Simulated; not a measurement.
# Si: a trial structure relaxed, part 2 of 3

Aim: relax a trial structure of Si and see where it ends.

DFT PBE, scalar-relativistic, plane waves, PAW. The steps go on from the part before.

## (3) Rough relaxation on the coarse mesh

input.yaml

```yaml
crystal:
  lattice:
    - [2.93831449, 1.69643666, 3.71157681]
    - [-2.93831449, 1.69643666, 3.71157681]
    - [0.0, -3.39287332, 3.71157681]
  atoms:
    - { symbol: Si, position: [0.4157399, 0.14013048, 0.81313237] }
    - { symbol: Si, position: [0.81313237, 0.4157399, 0.14013048] }
    - { symbol: Si, position: [0.14013048, 0.81313237, 0.4157399] }
    - { symbol: Si, position: [0.5842601, 0.85986952, 0.18686763] }
    - { symbol: Si, position: [0.18686763, 0.5842601, 0.85986952] }
    - { symbol: Si, position: [0.85986952, 0.18686763, 0.5842601] }
    - { symbol: Si, position: [0.0, 0.0, 0.0] }
basis:
  ecutwfc: 420
kpoints:
  mp_grid: { grid: [6, 6, 6] }
hamiltonian:
  xc: pbe
scf:
  occupations: { method: gaussian, width: 0.1 }
  lower_state_search: "off"
output:
  forces: true
  stress: true
  eigenvalues: true
relax:
  adjacent_minimum: "off"
  f_tol: 0.04
  max_steps: 70
  cell: { stress_tol: 0.4 }
```

Launch:

```console
$ dft run input.yaml --threads 1 --pin off --max-ram 2560MiB --backend cpu --events-out ev --progress --plain --runs-dir out
```

What it wrote:

```text
Warning: RAYON_NUM_THREADS=1 ignored (pool sized by the plan → 1); use --threads N
Engine: dft, aarch64-unknown-linux-gnu
Pseudopotentials: kind: paw
Pseudopotential: Si, paw, valence charge 4, recommended cutoff 420 eV (normal), Si.paw
Functional definition: PBE
  parameter kappa = 0.804
  parameter beta = 0.06672455060314922
  exchange = pbe_x(kappa = kappa, mu = beta*pi^2/3)
  correlation = pbe_c(beta = beta)
Crystal: 7 atoms, lattice volume = 111.006 Å³
Basis set: ecut = 420 eV, 2173 PW (Γ), exchange–correlation on 72×72×72 points (8 copies of the dense FFT grid, shifted against one another)
Bands: 21, of which v1, the nominal top of the filled ones, is band 14 counted from 1 (13 counted from 0)
Symmetry: 6 space group operations
Space group: R-3 (ITA 148), of the structure as read, at distance tolerance 4.8e-5 Å
k-points: 40 of 216
Non-local potential: Si, projectors of the file, l = 0: 2, l = 1: 2, l = 2: 2
PAW form: soft (Blöchl's): semilocal exchange-correlation on the pseudo side does not see the compensation charge
PAW one-centre angular grid: Si, 110 points (default); XC on 64 Gauss nodes
Initial density: superposition of atomic densities (neutral atoms: chi_scale 0, normalization atom), corrected by the library's trained network
Initial wavefunctions: pseudopotential atomic-orbital guess
Functional: x = pbe(κ = 0.804, μ = 0.2195149727645171), c = pbe(β = 0.06672455060314922)
SCF iter   1: F=—  HF=-4443.747702 eV  |F-HF|=—  |Δ(HF+E_count)|=         —  Δρ=2.73e-3  dr2=4.88e-3  ethr=1.77e-3  ⟨swp⟩=7.7  Hψ=5600  notcnv=0  defer=1
preconditioner: auto → Kerker (q_TF=auto, 2.169 Å⁻¹)  [metal: Δε(μ)=0.018 eV  Ē_g=8.219 eV  σ=0.100 eV  W_gap=0.10  n_scr=20 (ndim 8)  ℏωp=18.6 eV  f_vac=0.000  D(μ)=4.73/eV (n_scr^D=50)]
SCF iter   2: F=—  HF=-4443.750048 eV  |F-HF|=—  |Δ(HF+E_count)|=   2.35e-3  Δρ=1.63e-3  dr2=1.82e-3  ethr=1.74e-5  ⟨swp⟩=2.1  Hψ=1419  notcnv=0  defer=1
SCF iter   3: F=—  HF=-4443.750668 eV  |F-HF|=—  |Δ(HF+E_count)|=   6.20e-4  Δρ=2.04e-4  dr2=8.63e-5  ethr=6.50e-6  ⟨swp⟩=2.4  Hψ=1347  notcnv=0  defer=1
SCF iter   4: F=—  HF=-4443.750724 eV  |F-HF|=—  |Δ(HF+E_count)|=   5.61e-5  Δρ=9.96e-5  dr2=2.33e-5  ethr=3.08e-7  ⟨swp⟩=1.2  Hψ=846  notcnv=0  defer=1
SCF iter   5: F=—  HF=-4443.750723 eV  |F-HF|=—  |Δ(HF+E_count)|=   1.44e-6  Δρ=1.70e-5  dr2=3.72e-7  ethr=8.33e-8  ⟨swp⟩=2.5  Hψ=1232  notcnv=0  defer=1
SCF iter   6: F=-4443.750723 eV  HF=-4443.750723 eV  |F-HF|=4.63e-9  |Δ(HF+E_count)|=   1.92e-7  Δρ=3.07e-6  dr2=1.30e-8  ethr=3.57e-10  ⟨swp⟩=9.8  Hψ=4425  notcnv=0
SCF 1 converged in 6 iterations: F = -4443.750723 eV  dr2 = 1.30e-8
relax step   1: F+E_penalty+E_count = -4443.75072278 eV  Δ(F+E_penalty+E_count) = +0.000e0 eV  max|allowed force component| = 1.581e0 eV/Å  Δτ_max = 0.0000 Å  P = +33.520 GPa  Ω = 111.006 Å³  (6 SCF iters, dr2 threshold 1.00e-7 eV, accepted)
Crystal: 7 atoms, lattice volume = 126.656 Å³
Basis set: ecut = 420 eV, 2485 PW (Γ), exchange–correlation on 72×72×72 points (8 copies of the dense FFT grid, shifted against one another)
Initial density: handed on by an earlier stage of this run
Initial wavefunctions: those handed on with the density
iter 1 solved again at ethr=1.23e-3 eV; its pass at ethr=3.10e-3 eV (dr2=3.43e-1 eV) is discarded
SCF iter   1: F=—  HF=-4446.158998 eV  |F-HF|=—  |Δ(HF+E_count)|=         —  Δρ=1.00e-2  dr2=3.46e-1  ethr=1.23e-3  ⟨swp⟩=1.0  Hψ=6064  notcnv=0
preconditioner: auto → Kerker (q_TF=auto, 2.122 Å⁻¹)  [metal: Δε(μ)=0.004 eV  Ē_g=7.622 eV  σ=0.100 eV  W_gap=0.02  n_scr=20 (ndim 8)  ℏωp=17.5 eV  f_vac=0.000  D(μ)=4.53/eV (n_scr^D=32)]
SCF iter   2: F=—  HF=-4446.083269 eV  |F-HF|=—  |Δ(HF+E_count)|=   7.57e-2  Δρ=5.59e-3  dr2=1.15e-1  ethr=1.23e-3  ⟨swp⟩=1.0  Hψ=840  notcnv=0
SCF iter   3: F=—  HF=-4446.049896 eV  |F-HF|=—  |Δ(HF+E_count)|=   3.34e-2  Δρ=1.21e-3  dr2=3.58e-3  ethr=4.11e-4  ⟨swp⟩=2.8  Hψ=1531  notcnv=0
SCF iter   4: F=—  HF=-4446.050583 eV  |F-HF|=—  |Δ(HF+E_count)|=   6.87e-4  Δρ=2.79e-4  dr2=2.20e-4  ethr=1.28e-5  ⟨swp⟩=2.2  Hψ=1433  notcnv=0
SCF iter   5: F=—  HF=-4446.050762 eV  |F-HF|=—  |Δ(HF+E_count)|=   1.79e-4  Δρ=1.00e-4  dr2=1.71e-5  ethr=7.86e-7  ⟨swp⟩=2.3  Hψ=1301  notcnv=0
SCF iter   6: F=-4446.050795 eV  HF=-4446.050795 eV  |F-HF|=8.66e-7  |Δ(HF+E_count)|=   3.26e-5  Δρ=1.89e-5  dr2=5.00e-7  ethr=2.50e-9  ⟨swp⟩=5.9  Hψ=4996  notcnv=0
SCF 2 converged in 6 iterations: F = -4446.050795 eV  dr2 = 5.00e-7
relax step   2: F+E_penalty+E_count = -4446.05079539 eV  Δ(F+E_penalty+E_count) = -2.300e0 eV  max|allowed force component| = 6.777e-1 eV/Å  Δτ_max = 0.0265 Å  P = +12.095 GPa  Ω = 126.656 Å³  energy of the carried Pulay correction = -2.976e-3 eV  (6 SCF iters, dr2 threshold 7.00e-7 eV, accepted)
Crystal: 7 atoms, lattice volume = 137.826 Å³
Basis set: ecut = 420 eV, 2683 PW (Γ), exchange–correlation on 72×72×72 points (8 copies of the dense FFT grid, shifted against one another)
iter 1 solved again at ethr=5.27e-4 eV; its pass at ethr=3.10e-3 eV (dr2=1.48e-1 eV) is discarded
SCF iter   1: F=—  HF=-4446.721014 eV  |F-HF|=—  |Δ(HF+E_count)|=         —  Δρ=6.55e-3  dr2=1.45e-1  ethr=5.27e-4  ⟨swp⟩=1.0  Hψ=5610  notcnv=0
preconditioner: auto → Kerker (q_TF=auto, 2.092 Å⁻¹)  [metal: Δε(μ)=0.017 eV  Ē_g=7.308 eV  σ=0.100 eV  W_gap=0.09  n_scr=20 (ndim 8)  ℏωp=16.7 eV  f_vac=0.000  D(μ)=4.40/eV (n_scr^D=26)]
SCF iter   2: F=—  HF=-4446.692316 eV  |F-HF|=—  |Δ(HF+E_count)|=   2.87e-2  Δρ=3.62e-3  dr2=4.44e-2  ethr=5.16e-4  ⟨swp⟩=1.0  Hψ=840  notcnv=0
SCF iter   3: F=—  HF=-4446.680626 eV  |F-HF|=—  |Δ(HF+E_count)|=   1.17e-2  Δρ=7.02e-4  dr2=1.49e-3  ethr=1.59e-4  ⟨swp⟩=2.8  Hψ=1304  notcnv=0
SCF iter   4: F=—  HF=-4446.680732 eV  |F-HF|=—  |Δ(HF+E_count)|=   1.06e-4  Δρ=1.95e-4  dr2=1.23e-4  ethr=5.30e-6  ⟨swp⟩=2.1  Hψ=1422  notcnv=0
SCF iter   5: F=—  HF=-4446.680852 eV  |F-HF|=—  |Δ(HF+E_count)|=   1.20e-4  Δρ=6.48e-5  dr2=8.48e-6  ethr=4.40e-7  ⟨swp⟩=2.4  Hψ=1317  notcnv=0
SCF iter   6: F=-4446.680868 eV  HF=-4446.680868 eV  |F-HF|=6.11e-7  |Δ(HF+E_count)|=   1.53e-5  Δρ=1.34e-5  dr2=2.92e-7  ethr=2.50e-9  ⟨swp⟩=5.8  Hψ=4867  notcnv=0
SCF 3 converged in 6 iterations: F = -4446.680868 eV  dr2 = 2.92e-7
relax step   3: F+E_penalty+E_count = -4446.68086831 eV  Δ(F+E_penalty+E_count) = -6.301e-1 eV  max|allowed force component| = 2.322e-1 eV/Å  Δτ_max = 0.0410 Å  P = +3.027 GPa  Ω = 137.826 Å³  energy of the carried Pulay correction = -4.872e-3 eV  (6 SCF iters, dr2 threshold 7.00e-7 eV, accepted)
Crystal: 7 atoms, lattice volume = 151.322 Å³
Basis set: ecut = 420 eV, 2929 PW (Γ), exchange–correlation on 72×72×72 points (8 copies of the dense FFT grid, shifted against one another)
iter 1 solved again at ethr=3.36e-4 eV; its pass at ethr=3.10e-3 eV (dr2=9.41e-2 eV) is discarded
SCF iter   1: F=—  HF=-4446.819976 eV  |F-HF|=—  |Δ(HF+E_count)|=         —  Δρ=5.41e-3  dr2=9.05e-2  ethr=3.36e-4  ⟨swp⟩=1.0  Hψ=5857  notcnv=0
preconditioner: auto → Kerker (q_TF=auto, 2.060 Å⁻¹)  [metal: Δε(μ)=0.024 eV  Ē_g=7.161 eV  σ=0.100 eV  W_gap=0.14  n_scr=20 (ndim 8)  ℏωp=16.0 eV  f_vac=0.001  D(μ)=3.03/eV (n_scr^D=14)]
SCF iter   2: F=—  HF=-4446.806328 eV  |F-HF|=—  |Δ(HF+E_count)|=   1.36e-2  Δρ=3.10e-3  dr2=2.84e-2  ethr=3.23e-4  ⟨swp⟩=1.0  Hψ=840  notcnv=0
SCF iter   3: F=—  HF=-4446.800943 eV  |F-HF|=—  |Δ(HF+E_count)|=   5.39e-3  Δρ=5.82e-4  dr2=1.27e-3  ethr=1.01e-4  ⟨swp⟩=2.4  Hψ=1261  notcnv=0
SCF iter   4: F=—  HF=-4446.801136 eV  |F-HF|=—  |Δ(HF+E_count)|=   1.94e-4  Δρ=1.90e-4  dr2=1.37e-4  ethr=4.54e-6  ⟨swp⟩=2.2  Hψ=1400  notcnv=0
SCF iter   5: F=—  HF=-4446.801283 eV  |F-HF|=—  |Δ(HF+E_count)|=   1.47e-4  Δρ=5.84e-5  dr2=9.01e-6  ethr=4.89e-7  ⟨swp⟩=2.3  Hψ=1353  notcnv=0
SCF iter   6: F=-4446.801308 eV  HF=-4446.801307 eV  |F-HF|=7.77e-7  |Δ(HF+E_count)|=   2.43e-5  Δρ=1.15e-5  dr2=2.46e-7  ethr=2.50e-9  ⟨swp⟩=5.5  Hψ=4925  notcnv=0
SCF 4 converged in 6 iterations: F = -4446.801308 eV  dr2 = 2.46e-7
relax step   4: F+E_penalty+E_count = -4446.80130786 eV  Δ(F+E_penalty+E_count) = -1.204e-1 eV  max|allowed force component| = 1.232e-1 eV/Å  Δτ_max = 0.0944 Å  P = -0.336 GPa  Ω = 151.322 Å³  energy of the carried Pulay correction = -6.952e-3 eV  (6 SCF iters, dr2 threshold 7.00e-7 eV, accepted)
Crystal: 7 atoms, lattice volume = 147.374 Å³
Basis set: ecut = 420 eV, 2875 PW (Γ), exchange–correlation on 72×72×72 points (8 copies of the dense FFT grid, shifted against one another)
iter 1 solved again at ethr=6.62e-5 eV; its pass at ethr=3.10e-3 eV (dr2=1.85e-2 eV) is discarded
SCF iter   1: F=—  HF=-4446.830525 eV  |F-HF|=—  |Δ(HF+E_count)|=         —  Δρ=3.82e-3  dr2=1.88e-2  ethr=6.62e-5  ⟨swp⟩=1.0  Hψ=5546  notcnv=0
preconditioner: auto → Kerker (q_TF=auto, 2.069 Å⁻¹)  [metal: Δε(μ)=0.008 eV  Ē_g=7.188 eV  σ=0.100 eV  W_gap=0.04  n_scr=20 (ndim 8)  ℏωp=16.2 eV  f_vac=0.000  D(μ)=3.02/eV (n_scr^D=14)]
SCF iter   2: F=—  HF=-4446.828189 eV  |F-HF|=—  |Δ(HF+E_count)|=   2.34e-3  Δρ=2.24e-3  dr2=6.38e-3  ethr=6.62e-5  ⟨swp⟩=1.0  Hψ=840  notcnv=0
SCF iter   3: F=—  HF=-4446.827121 eV  |F-HF|=—  |Δ(HF+E_count)|=   1.07e-3  Δρ=1.73e-4  dr2=7.10e-5  ethr=2.28e-5  ⟨swp⟩=2.0  Hψ=1369  notcnv=0
SCF iter   4: F=—  HF=-4446.827119 eV  |F-HF|=—  |Δ(HF+E_count)|=   2.15e-6  Δρ=6.02e-5  dr2=1.21e-5  ethr=2.53e-7  ⟨swp⟩=2.4  Hψ=1334  notcnv=0
SCF iter   5: F=—  HF=-4446.827130 eV  |F-HF|=—  |Δ(HF+E_count)|=   1.14e-5  Δρ=1.67e-5  dr2=8.85e-7  ethr=4.34e-8  ⟨swp⟩=2.3  Hψ=1297  notcnv=0
SCF iter   6: F=-4446.827131 eV  HF=-4446.827131 eV  |F-HF|=3.49e-8  |Δ(HF+E_count)|=   1.40e-6  Δρ=3.64e-6  dr2=2.01e-8  ethr=2.50e-9  ⟨swp⟩=6.3  Hψ=4102  notcnv=0
SCF 5 converged in 6 iterations: F = -4446.827131 eV  dr2 = 2.01e-8
relax step   5: F+E_penalty+E_count = -4446.82713137 eV  Δ(F+E_penalty+E_count) = -2.582e-2 eV  max|allowed force component| = 5.168e-2 eV/Å  Δτ_max = 0.0666 Å  P = -0.058 GPa  Ω = 147.374 Å³  energy of the carried Pulay correction = -6.365e-3 eV  (6 SCF iters, dr2 threshold 7.00e-7 eV, accepted)
Crystal: 7 atoms, lattice volume = 148.232 Å³
Basis set: ecut = 420 eV, 2899 PW (Γ), exchange–correlation on 72×72×72 points (8 copies of the dense FFT grid, shifted against one another)
iter 1 solved again at ethr=9.77e-7 eV; its pass at ethr=3.10e-3 eV (dr2=2.74e-4 eV) is discarded
SCF iter   1: F=—  HF=-4446.828858 eV  |F-HF|=—  |Δ(HF+E_count)|=         —  Δρ=4.69e-4  dr2=3.07e-4  ethr=9.77e-7  ⟨swp⟩=3.4  Hψ=5494  notcnv=0
preconditioner: auto → Kerker (q_TF=auto, 2.067 Å⁻¹)  [metal: Δε(μ)=0.045 eV  Ē_g=7.185 eV  σ=0.100 eV  W_gap=0.24  n_scr=20 (ndim 8)  ℏωp=16.1 eV  f_vac=0.000  D(μ)=2.89/eV (n_scr^D=14)]
SCF iter   2: F=—  HF=-4446.828831 eV  |F-HF|=—  |Δ(HF+E_count)|=   2.75e-5  Δρ=2.76e-4  dr2=1.05e-4  ethr=9.77e-7  ⟨swp⟩=1.0  Hψ=840  notcnv=0
SCF iter   3: F=—  HF=-4446.828779 eV  |F-HF|=—  |Δ(HF+E_count)|=   5.18e-5  Δρ=2.83e-5  dr2=2.23e-6  ethr=3.74e-7  ⟨swp⟩=2.0  Hψ=1311  notcnv=0
SCF iter   4: F=—  HF=-4446.828780 eV  |F-HF|=—  |Δ(HF+E_count)|=   6.42e-7  Δρ=9.78e-6  dr2=3.19e-7  ethr=7.97e-9  ⟨swp⟩=2.4  Hψ=1425  notcnv=0
SCF iter   5: F=-4446.828780 eV  HF=-4446.828780 eV  |F-HF|=3.85e-8  |Δ(HF+E_count)|=   2.88e-7  Δρ=2.97e-6  dr2=3.07e-8  ethr=5.96e-10  ⟨swp⟩=5.2  Hψ=3447  notcnv=0
SCF 6 converged in 5 iterations: F = -4446.828780 eV  dr2 = 3.07e-8
relax step   6: F+E_penalty+E_count = -4446.82877990 eV  Δ(F+E_penalty+E_count) = -1.649e-3 eV  max|allowed force component| = 1.435e-2 eV/Å  Δτ_max = 0.0097 Å  P = -0.043 GPa  Ω = 148.232 Å³  energy of the carried Pulay correction = -6.494e-3 eV  (5 SCF iters, dr2 threshold 1.67e-7 eV, accepted)
Basis set: ecut = 420 eV, 2899 PW (Γ), exchange–correlation on 80×80×80 points (8 copies of the dense FFT grid, shifted against one another)
Initial wavefunctions: pseudopotential atomic-orbital guess (no wavefunctions were taken with the density)
iter 1 solved again at ethr=4.92e-7 eV; its pass at ethr=3.10e-3 eV (dr2=1.38e-4 eV) is discarded
SCF iter   1: F=—  HF=-4446.857448 eV  |F-HF|=—  |Δ(HF+E_count)|=         —  Δρ=3.39e-4  dr2=1.68e-5  ethr=4.92e-7  ⟨swp⟩=3.0  Hψ=7567  notcnv=0
preconditioner: auto → Kerker (q_TF=auto, 2.067 Å⁻¹)  [metal: Δε(μ)=0.045 eV  Ē_g=7.184 eV  σ=0.100 eV  W_gap=0.24  n_scr=20 (ndim 8)  ℏωp=16.1 eV  f_vac=0.000  D(μ)=2.89/eV (n_scr^D=14)]
SCF iter   2: F=—  HF=-4446.857587 eV  |F-HF|=—  |Δ(HF+E_count)|=   1.39e-4  Δρ=1.81e-4  dr2=5.05e-6  ethr=6.01e-8  ⟨swp⟩=2.2  Hψ=1353  notcnv=0
SCF iter   3: F=—  HF=-4446.857658 eV  |F-HF|=—  |Δ(HF+E_count)|=   7.12e-5  Δρ=4.64e-6  dr2=2.62e-8  ethr=1.80e-8  ⟨swp⟩=2.0  Hψ=1406  notcnv=0
SCF iter   4: F=—  HF=-4446.857657 eV  |F-HF|=—  |Δ(HF+E_count)|=   1.75e-6  Δρ=6.10e-7  dr2=1.34e-9  ethr=1.60e-11  ⟨swp⟩=7.0  Hψ=4159  notcnv=0
SCF iter   5: F=-4446.857657 eV  HF=-4446.857657 eV  |F-HF|=1.10e-10  |Δ(HF+E_count)|=  1.10e-10  Δρ=2.42e-7  dr2=1.87e-10  ethr=4.79e-12  ⟨swp⟩=2.0  Hψ=2906  notcnv=0
SCF 7 converged in 5 iterations: F = -4446.857657 eV  dr2 = 1.87e-10
relax step   7: F+E_penalty+E_count = -4446.85765667 eV  Δ(F+E_penalty+E_count) = -2.888e-2 eV  max|allowed force component| = 1.468e-2 eV/Å  Δτ_max = 0.0000 Å  P = +0.164 GPa  Ω = 148.232 Å³  stress off target by 1.69e-1 GPa  SCF on the basis re-selected at this cell (its energy is not comparable with the rows above)  (5 SCF iters)
basis re-selected at this cell: Δ(F+E_penalty+E_count) = -2.888e-2 eV, ΔP = +0.207 GPa vs the last step (what re-selecting the basis moved, of the pressure what is left beyond the Pulay correction that the steps carried, after the strain that the cell walked since its last selection, with what the two solves' SCF thresholds leave and, on support functions, any second-order correction that the steps lacked; it is no measure of the basis error at this ecutwfc). The dense FFT grid was sized anew with the basis: this SCF ran on 40×40×40 points, the steps before it on 36×36×36, so part of this shift can come from that change (see relax.cell in the input reference). This SCF's stress stands 1.69e-1 GPa from its target on what of the cell is left free (relax.cell.stress_tol is 4.00e-1 GPa) and its largest allowed force component is 1.47e-2 eV/Å (relax.f_tol is 4.00e-2 eV/Å): within both
SCF converged after 5 iterations
Free energy (F): -4446.857657 eV
Harris-Foulkes:  -4446.857657 eV  (|F-HF|=1.10e-10)
Internal energy: -4446.843192 eV  (E = F + TS)
E sigma→0 (E₀):  -4446.850424 eV
Entropy (-TS):   -0.014465 eV (-2.066 meV/atom)
Fermi energy:    5.577334 eV
--- Per-component energies (eV) ---
  E_band       = 20.697265
  E_kinetic    = 276.498106
  E_local      = -246.911682  (includes V_loc(G=0)·N_el)
  E_nonlocal   = 181.455447
  E_hartree    = 74.502160
  E_xc         = -384.088184
  E_vxc        = -324.006818  (∫ρ·V_xc dr)
  E_paw        = -3587.364439  (= ΣΔE_a)
  E_vpaw       = -15.341980  (= ΣTr[D̂ρ^β])
  E_aug_tail   = 0.000045  (compensation charges beyond the density's cutoff)
  E_ewald      = -760.934645
  E_smearing   = -0.014465  (= −TS)
  E_closure    = -0.000000  (closes the sum)
  Σ components = -4446.857657   (vs F -4446.857657, Δ=0.00e0)
--- Forces (eV/Å), atoms counted from 1 ---
  atom   1  Si     0.00105123    -0.00036014     0.01468459
  atom   2  Si    -0.00021372     0.00109046     0.01468459
  atom   3  Si    -0.00083751    -0.00073032     0.01468459
  atom   4  Si    -0.00105123     0.00036014    -0.01468459
  atom   5  Si     0.00021372    -0.00109046    -0.01468459
  atom   6  Si     0.00083751     0.00073032    -0.01468459
  atom   7  Si     0.00000000     0.00000000     0.00000000
  max |Σ_I F_I| component: 2.79e-17 eV/Å
--- Stress (GPa, compression-positive) ---
        0.169218      -0.000000       0.000000
        0.000000       0.169218      -0.000000
       -0.000000      -0.000000       0.154976
  P = ⅓ Tr σ = 0.1645 GPa (1.645 kbar)
--- Band table (eV; the first three rows and the last of 40) ---
  k-point 0: bands = ["-6.4183", "-1.9501", "-1.9501", "-1.9176", "-1.9176", "-0.8732", "-0.0248", "2.3734", "2.3734", "2.5083", "3.2332", "4.1281", "4.1281", "5.2606", "5.2606", "6.6351", "7.3970", "8.1172", "8.1417", "8.1417", "10.8661"]
  k-point 1: bands = ["-6.2890", "-3.0000", "-2.4057", "-1.5365", "-1.2682", "-0.7395", "0.6327", "1.9568", "2.0905", "2.8617", "3.4256", "4.0857", "4.3287", "4.9310", "4.9505", "6.8552", "7.7663", "8.1001", "8.2739", "9.0286", "9.8168"]
  k-point 2: bands = ["-5.9233", "-4.0690", "-2.6816", "-1.4882", "-0.7725", "-0.3881", "1.3247", "1.6287", "2.5261", "2.5822", "3.2235", "3.9878", "4.2303", "4.6861", "5.9576", "7.3364", "7.4353", "8.0411", "8.4214", "9.3016", "9.5032"]
  k-point 39: bands = ["-5.3438", "-3.6630", "-2.5429", "-2.5429", "-1.9478", "-1.9478", "1.0951", "1.1113", "4.0518", "4.0518", "5.1371", "5.1371", "5.5429", "5.5429", "5.5524", "5.8984", "8.7300", "8.8086", "8.8086", "9.2124", "9.2124"]
--- Relaxed structure (6 steps of the walk, 6 accepted, 1 SCFs on fresh bases) ---
  F+E_penalty+E_count = -4446.85765667 eV   max|allowed force component| = 1.468e-2 eV/Å   (the final SCF, on the basis selected at the relaxed cell)
  cell:  # Å, volume = 148.2318 Å³
    - [3.2549721883782943, 1.8792590691649536, 4.038836013318045]
    - [-3.2549721883782943, 1.8792590691649536, 4.038836013318045]
    - [8.265839374096651e-18, -3.7585181383299067, 4.038836013318045]
  atoms:
    - { symbol: Si, position: [0.4402732262447481, 0.14139064299822923, 0.8120711729211958] }
    - { symbol: Si, position: [0.8120711729211959, 0.4402732262447481, 0.14139064299822923] }
    - { symbol: Si, position: [0.14139064299822923, 0.8120711729211959, 0.4402732262447481] }
    - { symbol: Si, position: [0.5597267737552518, 0.8586093570017709, 0.18792882707880432] }
    - { symbol: Si, position: [0.18792882707880404, 0.5597267737552518, 0.8586093570017708] }
    - { symbol: Si, position: [0.8586093570017708, 0.18792882707880404, 0.5597267737552518] }
    - { symbol: Si, position: [-1.4393706898565982e-19, -4.2858479350319597e-19, 7.728283511684672e-19] }
```

Run time: 49 s. Hardware: 1 thread of Arm Neoverse V2, shared host; peak memory 0.41 GiB.

Relaxation path:

| step | E - E(step 1) (eV/cell) | largest force component (eV/Å) | pressure (GPa) | volume (Å³) |
| --- | --- | --- | --- | --- |
| 1 | 0.0000 | 1.5809 | 33.52 | 111.01 |
| 2 | -2.3001 | 0.6777 | 12.10 | 126.66 |
| 3 | -2.9301 | 0.2322 | 3.03 | 137.83 |
| 4 | -3.0506 | 0.1232 | -0.34 | 151.32 |
| 5 | -3.0764 | 0.0517 | -0.06 | 147.37 |
| 6 | -3.0781 | 0.0144 | -0.04 | 148.23 |
| 7 | -3.1069 | 0.0147 | 0.16 | 148.23 |

Step 1 is the start. Step 7 repeats the geometry before it on a plane-wave basis chosen anew for that cell, so its energy need not be comparable with the rows above.

Lengths and angles in the start's conventional setting:

|  | before | after | change |
| --- | --- | --- | --- |
| a (Å) | 5.877 | 6.510 | +10.8 % |
| b (Å) | 5.877 | 6.510 | +10.8 % |
| c (Å) | 11.135 | 12.117 | +8.8 % |
| volume (Å³/atom) | 15.86 | 21.18 | +33.5 % |
| shortest distance (Å) | 2.193 | 2.326 | +6.0 % |
| space group (0.01 Å) | R-3 | R-3 | same |

The run keeps the 6 symmetry operations of the start, so it could not have lowered the symmetry.

(Part 2 of 3 ends here.)
